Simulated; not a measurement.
# interstitial H in Zr: molecular dynamics, part 2 of 2

Aim: see whether the interstitial stays in its void or moves on. The start is relaxed first. Runs: 150 steps of 0.5 fs under a Langevin thermostat at 900 K; 220 steps of 0.5 fs under a Langevin thermostat at 1260 K. The host cell (hcp) has 12 atoms; the extra atom is the last.

DFT PBE, plane waves, PAW, scalar-relativistic, no spin polarisation. The steps go on from the part before.

## Step 8: Run 2

220 steps of 0.5 fs under a Langevin thermostat at 1260 K, starting from the last frame of an earlier run, with new velocities.

Contents of input.yaml:

```yaml
crystal:
  lattice:
    - [6.46, 0.0, 0.0]
    - [-4.845, 8.391786, 0.0]
    - [0.0, 0.0, 5.14539]
  atoms:
    - { symbol: Zr, position: [0.00955321, -0.01154257, -0.00693345] }
    - { symbol: Zr, position: [0.16585338, 0.23112851, 0.48824179] }
    - { symbol: Zr, position: [-0.01542236, 0.32136825, -0.01147655] }
    - { symbol: Zr, position: [0.14505468, 0.55208832, 0.52561822] }
    - { symbol: Zr, position: [0.00262568, 0.65936467, 0.01015374] }
    - { symbol: Zr, position: [0.17117267, 0.88202054, 0.4538238] }
    - { symbol: Zr, position: [0.53190928, -0.00389525, -0.02790546] }
    - { symbol: Zr, position: [0.60504413, 0.17661545, 0.52721783] }
    - { symbol: Zr, position: [0.50098701, 0.34009033, 0.03544426] }
    - { symbol: Zr, position: [0.6747754, 0.59410924, 0.53496099] }
    - { symbol: Zr, position: [0.46432768, 0.66077098, 0.01540216] }
    - { symbol: Zr, position: [0.66614142, 0.90630408, 0.45964189] }
    - { symbol: H, position: [0.83594813, 0.47970941, 0.33064633] }
basis:
  ecutwfc: 420.0
kpoints:
  mp_grid: { grid: [3, 2, 3] }
hamiltonian:
  xc: pbe
scf:
  occupations: { method: fermi_dirac, width: 0.1 }
  lower_state_search: "off"
md:
  timestep: 0.5
  n_steps: 220
  ensemble: nvt_langevin
  temperature: 1260.0
  initial_velocities: maxwell_boltzmann
  seed: 508585
  friction: 0.005
```

The run is started by

```console
$ dft run input.yaml --threads 2 --pin off --max-ram 5120MiB --backend cpu --events-out ev --progress --plain --runs-dir out
```

The program printed (excerpt; [...] marks lines left out):

```text
Warning: md: disabling space-group detection — thermal motion breaks the input geometry's symmetry, so no spatial operation reduces the k-mesh or symmetrises the density; time reversal is kept, so that k and −k are solved as one point where they differ and the mesh holds both, and exact [...]
Warning: RAYON_NUM_THREADS=2 ignored (pool sized by the plan → 2); use --threads N
[...]
Pseudopotentials: kind: paw
Pseudopotential: Zr, paw, valence charge 12, recommended cutoff 420 eV (normal), Zr.paw
Pseudopotential: H, paw, valence charge 1, recommended cutoff 420 eV (normal), H.paw
Functional definition: PBE
[...]
Crystal: 13 atoms, lattice volume = 278.936 Å³
Basis set: ecut = 420 eV, 5473 PW (Γ), exchange–correlation on 90×144×72 points (8 copies of the dense FFT grid, shifted against one another)
Bands: 87, of which v1, the nominal top of the filled ones, is band 73 counted from 1 (72 counted from 0)
Symmetry: 1 space group operations
k-points: 10 of 18 (time reversal used)
[...]
SCF iter   1: F=—  HF=-50221.029439 eV  |F-HF|=—  |Δ(HF+E_count)|=         —  Δρ=5.36e-3  dr2=2.97e-1  ethr=1.77e-3  ⟨swp⟩=6.2  Hψ=3480  notcnv=0
[...]
md step     0: t =     0.00 fs  T =  1163.1 K  F+E_penalty+E_count = -50221.01827481 eV  E_kin = 1.954411 eV  (9 SCF iters)
[...]
md step     9: t =     4.50 fs  T =  1146.0 K  F+E_penalty+E_count = -50220.99602278 eV  E_kin = 1.925696 eV  (4 SCF iters)
[...]
md step    18: t =     9.00 fs  T =   995.3 K  F+E_penalty+E_count = -50220.80251362 eV  E_kin = 1.672428 eV  (5 SCF iters)
[...]
md step    27: t =    13.50 fs  T =  1034.1 K  F+E_penalty+E_count = -50220.94261678 eV  E_kin = 1.737694 eV  (4 SCF iters)
[...]
md step    36: t =    18.00 fs  T =  1116.1 K  F+E_penalty+E_count = -50221.02070562 eV  E_kin = 1.875402 eV  (4 SCF iters)
md step    37: t =    18.50 fs  T =  1120.9 K  F+E_penalty+E_count = -50221.03807004 eV  E_kin = 1.883583 eV  (4 SCF iters)
md step    38: t =    19.00 fs  T =  1162.9 K  F+E_penalty+E_count = -50221.05399110 eV  E_kin = 1.954038 eV  (4 SCF iters)
```

## Step 9: The log goes on: dynamics from the last frame of the run before

Output, continued (excerpt; [...] marks lines left out):

```text
md step    39: t =    19.50 fs  T =  1171.4 K  F+E_penalty+E_count = -50221.06776955 eV  E_kin = 1.968402 eV  (5 SCF iters)
[...]
md step    62: t =    31.00 fs  T =  1285.6 K  F+E_penalty+E_count = -50221.09932127 eV  E_kin = 2.160298 eV  (5 SCF iters)
[...]
md step    85: t =    42.50 fs  T =   967.1 K  F+E_penalty+E_count = -50220.61268780 eV  E_kin = 1.625138 eV  (4 SCF iters)
[...]
md step   108: t =    54.00 fs  T =   805.7 K  F+E_penalty+E_count = -50220.46417758 eV  E_kin = 1.353947 eV  (4 SCF iters)
[...]
md step   219: t =   109.50 fs  T =  1085.4 K  F+E_penalty+E_count = -50220.71595399 eV  E_kin = 1.823938 eV  (4 SCF iters)
[...]
md step   220: t =   110.00 fs  T =  1104.2 K  F+E_penalty+E_count = -50220.72789069 eV  E_kin = 1.855469 eV  (8 SCF iters)
SCF converged after 8 iterations
Free energy (F): -50220.727891 eV
[...]
E sigma→0 (E₀):  -50220.462884 eV
Entropy (-TS):   -0.530012 eV (-40.770 meV/atom)
Fermi energy:    13.922617 eV
[...]
--- Forces (eV/Å), atoms counted from 1 ---
  atom   1  Zr     0.25145672     0.81243990     0.82670211
  atom   2  Zr     0.25526947    -0.34228218    -0.34498803
  atom   3  Zr     0.02638884    -0.73981227    -0.02919155
  atom   4  Zr     0.48569184     0.79126199     0.70288241
  atom   5  Zr     0.90291673    -0.67809360     0.55980043
  atom   6  Zr    -1.02389997     1.00966352     0.09519074
  atom   7  Zr     0.80947671     0.22090215    -0.13591358
  atom   8  Zr     0.78382901    -1.55134923    -0.86527535
[...]
--- MD trajectory: 220 steps, t = 0.0 → 110.0 fs ---
  final state: T = 1104.2 K   F+E_penalty+E_count = -50220.72789069 eV   E_kin = 1.855469 eV
```

Wall time 33 min (2 threads of Arm Neoverse V1, shared host); peak memory 0.87 GiB.

## Step 10: Frames and traces

The trajectory, every 9 steps (energies from step 0); msd is the mean square displacement from the start, the centre of mass held:

```
time (fs)  T (K)  potential energy change (meV/atom)  msd H (Å²)  msd Zr (Å²)
      0.0   1163                                 0.0       0.000        0.000
      4.5   1146                                 1.7       0.094        0.001
      9.0    995                                16.6       0.290        0.002
     13.5   1034                                 5.8       0.263        0.005
     18.0   1116                                -0.2       0.179        0.009
     22.5   1205                                -4.1       0.166        0.014
     27.0   1189                                -0.5       0.215        0.020
     31.5   1271                                -6.4       0.308        0.027
     36.0   1282                                 2.6       0.631        0.035
     40.5   1033                                28.0       1.044        0.044
     45.0   1118                                24.6       0.968        0.053
     49.5    951                                33.1       0.719        0.063
     54.0    806                                42.6       0.582        0.071
     58.5    772                                36.8       0.443        0.080
     63.0    854                                31.3       0.406        0.087
     67.5    943                                40.8       0.655        0.094
     72.0    879                                52.6       1.116        0.102
     76.5    857                                61.1       1.439        0.109
     81.0    968                                43.3       1.189        0.115
     85.5   1131                                28.0       0.694        0.121
     90.0   1135                                23.5       0.316        0.126
     94.5    952                                31.9       0.151        0.131
     99.0    980                                34.6       0.104        0.135
    103.5    964                                41.3       0.104        0.138
    108.0   1075                                27.1       0.054        0.141
    110.0   1104                                22.3       0.079        0.142
```

time (fs), T (K) and a bar:
```
      0.0       1163 #####################
      5.0       1100 ##################
      9.5        981 ###########
     14.5       1044 ###############
     19.0       1163 #####################
     24.0       1201 #######################
     28.5       1211 ########################
     33.5       1324 ##############################
     38.5       1144 ####################
     43.0       1009 #############
     48.0       1071 ################
     52.5        826 ##
     57.5        782 
     62.0        854 ####
     67.0        947 #########
     71.5        883 ######
     76.5        857 ####
     81.5       1023 #############
     86.0       1151 ####################
     91.0       1103 ##################
     95.5        988 ###########
    100.5        982 ###########
    105.0        988 ###########
    110.0       1104 ##################
```

## Step 11: Frames from the trajectory

Positions (Å) and forces (eV/Å):

```xyz
13
Lattice="6.460 0.000 0.000 -4.845 8.392 0.000 0.000 0.000 5.145" Properties=species:S:1:pos:R:3:forces:R:3 pbc="T T T" time_fs=14.0 T=1033 dE=0.0726
Zr    0.141   -0.159   -0.021   -0.142    0.601   -0.826
Zr    0.020    2.008    2.497   -0.593   -0.698    0.658
Zr   -1.677    2.748   -0.070    0.484   -0.590    0.089
Zr   -1.694    4.630    2.622   -0.671   -0.103   -0.438
Zr   -3.251    5.490    0.005   -0.051    0.207   -0.138
Zr   -3.144    7.367    2.321   -0.038    0.129    0.950
Zr    3.400   -0.035   -0.082   -0.458   -0.361    0.132
Zr    3.055    1.521    2.703   -0.090    2.015   -0.584
Zr    1.598    2.818    0.245    0.531    0.511   -0.447
Zr    1.419    4.959    2.761   -0.239   -0.437    0.279
Zr   -0.177    5.538    0.051    0.096    0.296    0.437
Zr   -0.062    7.651    2.438    0.575   -0.767    0.486
H     2.721    4.358    1.562    0.597   -0.802   -0.598
13
Lattice="6.460 0.000 0.000 -4.845 8.392 0.000 0.000 0.000 5.145" Properties=species:S:1:pos:R:3:forces:R:3 pbc="T T T" time_fs=27.5 T=1167 dE=-0.0161
Zr    0.149   -0.222   -0.017   -0.372    0.937   -0.721
Zr    0.091    2.063    2.488   -1.085   -1.124    0.848
Zr   -1.674    2.778   -0.056    0.130   -0.802    0.032
Zr   -1.666    4.619    2.533   -0.692    0.245   -0.002
Zr   -3.319    5.470   -0.053    0.200   -0.180    0.203
Zr   -3.129    7.333    2.330   -0.059    0.085    0.801
Zr    3.339   -0.048   -0.069   -0.224   -0.375    0.246
Zr    3.046    1.600    2.681    0.351    1.529   -0.232
Zr    1.626    2.791    0.297   -0.283    0.013   -1.497
Zr    1.352    4.905    2.774    0.841   -0.448   -0.648
Zr   -0.159    5.540    0.046   -0.030    0.267    0.478
Zr   -0.032    7.690    2.520    0.410   -0.642    0.131
H     2.965    3.685    1.397    0.811    0.495    0.360
13
Lattice="6.460 0.000 0.000 -4.845 8.392 0.000 0.000 0.000 5.145" Properties=species:S:1:pos:R:3:forces:R:3 pbc="T T T" time_fs=41.0 T=1020 dE=0.3883
Zr    0.161   -0.283   -0.035   -0.425    1.253   -0.526
Zr    0.153    2.108    2.490   -1.372   -1.465    0.957
Zr   -1.667    2.787   -0.046    1.524   -1.702   -1.604
Zr   -1.663    4.597    2.434   -0.593    0.622    0.516
Zr   -3.372    5.467   -0.114    0.623   -0.062    0.105
Zr   -3.110    7.314    2.355   -0.207    0.096    0.607
Zr    3.276   -0.055   -0.074    0.009   -0.401    0.366
Zr    3.024    1.707    2.660    0.997    0.938    0.172
Zr    1.686    2.754    0.302    0.160    0.559   -1.347
Zr    1.300    4.837    2.810    0.968    0.097   -0.707
Zr   -0.126    5.544    0.047   -0.242    0.234    0.576
Zr    0.002    7.708    2.605    0.229   -0.432   -0.233
H     3.739    3.347    1.274   -1.671    0.263    1.118
13
Lattice="6.460 0.000 0.000 -4.845 8.392 0.000 0.000 0.000 5.145" Properties=species:S:1:pos:R:3:forces:R:3 pbc="T T T" time_fs=55.0 T=828 dE=0.5341
Zr    0.169   -0.332   -0.094   -0.452    1.393   -0.176
Zr    0.178    2.134    2.480   -1.809   -1.708    0.891
Zr   -1.644    2.790   -0.038    0.104   -1.185   -0.421
Zr   -1.669    4.576    2.341   -0.838    0.638    0.856
Zr   -3.407    5.468   -0.152    0.875    0.002   -0.015
Zr   -3.103    7.299    2.371   -0.216    0.273    0.370
Zr    3.237   -0.073   -0.074    0.075   -0.210    0.433
Zr    2.990    1.842    2.650    1.111   -0.667    1.364
Zr    1.742    2.714    0.268   -0.478    0.388   -1.724
Zr    1.266    4.773    2.824    1.218    0.455   -0.849
Zr   -0.116    5.551    0.052   -0.419    0.152    0.529
Zr    0.020    7.706    2.679    0.104   -0.399   -0.619
H     3.213    3.325    1.468    0.722    0.870   -0.639
13
Lattice="6.460 0.000 0.000 -4.845 8.392 0.000 0.000 0.000 5.145" Properties=species:S:1:pos:R:3:forces:R:3 pbc="T T T" time_fs=69.0 T=904 dE=0.5810
Zr    0.160   -0.330   -0.148   -0.418    1.422    0.316
Zr    0.155    2.114    2.496   -1.502   -1.554    0.720
Zr   -1.604    2.804   -0.018    0.477   -1.655   -1.187
Zr   -1.679    4.541    2.275   -0.381    1.197    1.728
Zr   -3.428    5.474   -0.190    0.823    0.201   -0.317
Zr   -3.089    7.295    2.399   -0.194    0.510    0.022
Zr    3.194   -0.101   -0.060    0.230    0.100    0.376
Zr    2.988    1.971    2.678    1.122   -0.372    0.727
Zr    1.780    2.675    0.224   -0.383    0.473   -1.114
Zr    1.271    4.740    2.788    1.003    0.649   -0.522
Zr   -0.104    5.554    0.091   -0.197    0.327    0.081
Zr    0.029    7.702    2.731   -0.055   -0.473   -0.831
H     3.525    3.935    0.914   -0.525   -0.825    0.000
13
Lattice="6.460 0.000 0.000 -4.845 8.392 0.000 0.000 0.000 5.145" Properties=species:S:1:pos:R:3:forces:R:3 pbc="T T T" time_fs=82.5 T=1097 dE=0.4745
Zr    0.131   -0.310   -0.183   -0.295    1.327    0.683
Zr    0.089    2.073    2.518   -0.773   -1.255    0.428
Zr   -1.561    2.791   -0.009    0.468   -1.753   -1.391
Zr   -1.690    4.517    2.245   -0.700    1.170    1.518
Zr   -3.434    5.482   -0.229    0.835    0.155   -0.183
Zr   -3.075    7.281    2.437   -0.222    0.747   -0.333
Zr    3.150   -0.117   -0.035    0.474    0.162    0.347
Zr    2.992    2.103    2.723    0.869   -0.920    0.351
Zr    1.798    2.637    0.167   -0.643    0.420   -0.464
Zr    1.300    4.732    2.732    0.529    0.556   -0.275
Zr   -0.084    5.531    0.126   -0.239    0.431   -0.367
Zr    0.026    7.669    2.756   -0.210   -0.487   -0.910
H     3.442    3.865    0.753   -0.093   -0.553    0.597
13
Lattice="6.460 0.000 0.000 -4.845 8.392 0.000 0.000 0.000 5.145" Properties=species:S:1:pos:R:3:forces:R:3 pbc="T T T" time_fs=96.0 T=964 dE=0.4649
Zr    0.083   -0.284   -0.208   -0.086    1.079    0.812
Zr    0.024    1.998    2.552   -0.284   -0.908    0.157
Zr   -1.510    2.760   -0.031    0.123   -1.242   -0.720
Zr   -1.722    4.510    2.272   -0.404    1.014    1.161
Zr   -3.438    5.502   -0.268    0.932   -0.489    0.341
Zr   -3.034    7.285    2.444   -0.545    0.876   -0.229
Zr    3.110   -0.132   -0.004    0.666    0.114    0.263
Zr    2.986    2.206    2.778    0.912   -2.647    0.538
Zr    1.797    2.615    0.103   -0.760    0.589    0.439
Zr    1.329    4.725    2.666    0.391    0.295   -0.171
Zr   -0.077    5.519    0.136   -0.481    0.343   -0.557
Zr    0.000    7.611    2.768   -0.187   -0.292   -0.948
H     2.951    3.666    1.666   -0.278    1.267   -1.087
13
Lattice="6.460 0.000 0.000 -4.845 8.392 0.000 0.000 0.000 5.145" Properties=species:S:1:pos:R:3:forces:R:3 pbc="T T T" time_fs=110.0 T=1104 dE=0.2904
Zr    0.019   -0.262   -0.200    0.252    0.812    0.827
Zr   -0.043    1.902    2.588    0.255   -0.342   -0.345
Zr   -1.472    2.700   -0.061    0.026   -0.740   -0.029
Zr   -1.753    4.537    2.332    0.486    0.791    0.703
Zr   -3.438    5.529   -0.298    0.903   -0.678    0.560
Zr   -2.986    7.309    2.422   -1.024    1.010    0.095
Zr    3.088   -0.149    0.031    0.809    0.221   -0.136
Zr    3.007    2.267    2.804    0.784   -1.551   -0.865
Zr    1.800    2.608    0.049   -0.884    0.671    0.892
Zr    1.371    4.733    2.602   -0.225    0.248    0.064
Zr   -0.052    5.524    0.121   -0.827    0.169   -0.466
Zr   -0.026    7.533    2.767   -0.068   -0.031   -0.860
H     2.979    4.146    1.455   -0.487   -0.580   -0.439
```

Reading of run 2. Against a set 1260 K the second half averages 961 K, going from 828 to 1104 K over that half; 38 meV/atom has gone into potential energy, and a thermostat that acts over some 200 fs has not made it up in 110 fs. The farthest move is 1.20 Å against a mean nearest distance of 2.8 Å: a large displacement, and the run is too short to tell whether atoms leave their places. The interstitial H13 strays up to 1.20 Å from where this run began and ends 0.28 Å from it (the host's drift taken out).

## Step 12: Results

What follows sums up all 2 parts.

| quantity | value |
| --- | --- |
| relaxation of the start | 2 moves, 0.036 eV lower |
| run 1: length | 150 steps of 0.5 fs |
| run 1: temperature, first and last step | 831 and 469 K |
| run 1: temperature, second half | mean 491 K, from 359 to 789 K |
| run 1: potential energy, second half | +85 meV/atom from this run's first step |
| run 1: mean square displacement, second half | H 0.129, Zr 0.048 Å² |
| run 2: length | 220 steps of 0.5 fs |
| run 2: temperature, first and last step | 1163 and 1104 K |
| run 2: temperature, second half | mean 961 K, from 772 to 1170 K |
| run 2: potential energy, second half | +38 meV/atom from this run's first step |
| run 2: mean square displacement, second half | H 0.556, Zr 0.114 Å² |

What this shows: Mean temperatures of the second halves: 491 K, 961 K. In the last run: the interstitial H13 strays up to 1.20 Å from where this run began and ends 0.28 Å from it (the host's drift taken out). Averages from a run of 110 fs with 13 atoms are rough. The nuclei move classically, without zero-point motion, which matters most for hydrogen. The cell holds an odd number of electrons and spin is off, so an unpaired electron is smeared over both spins.
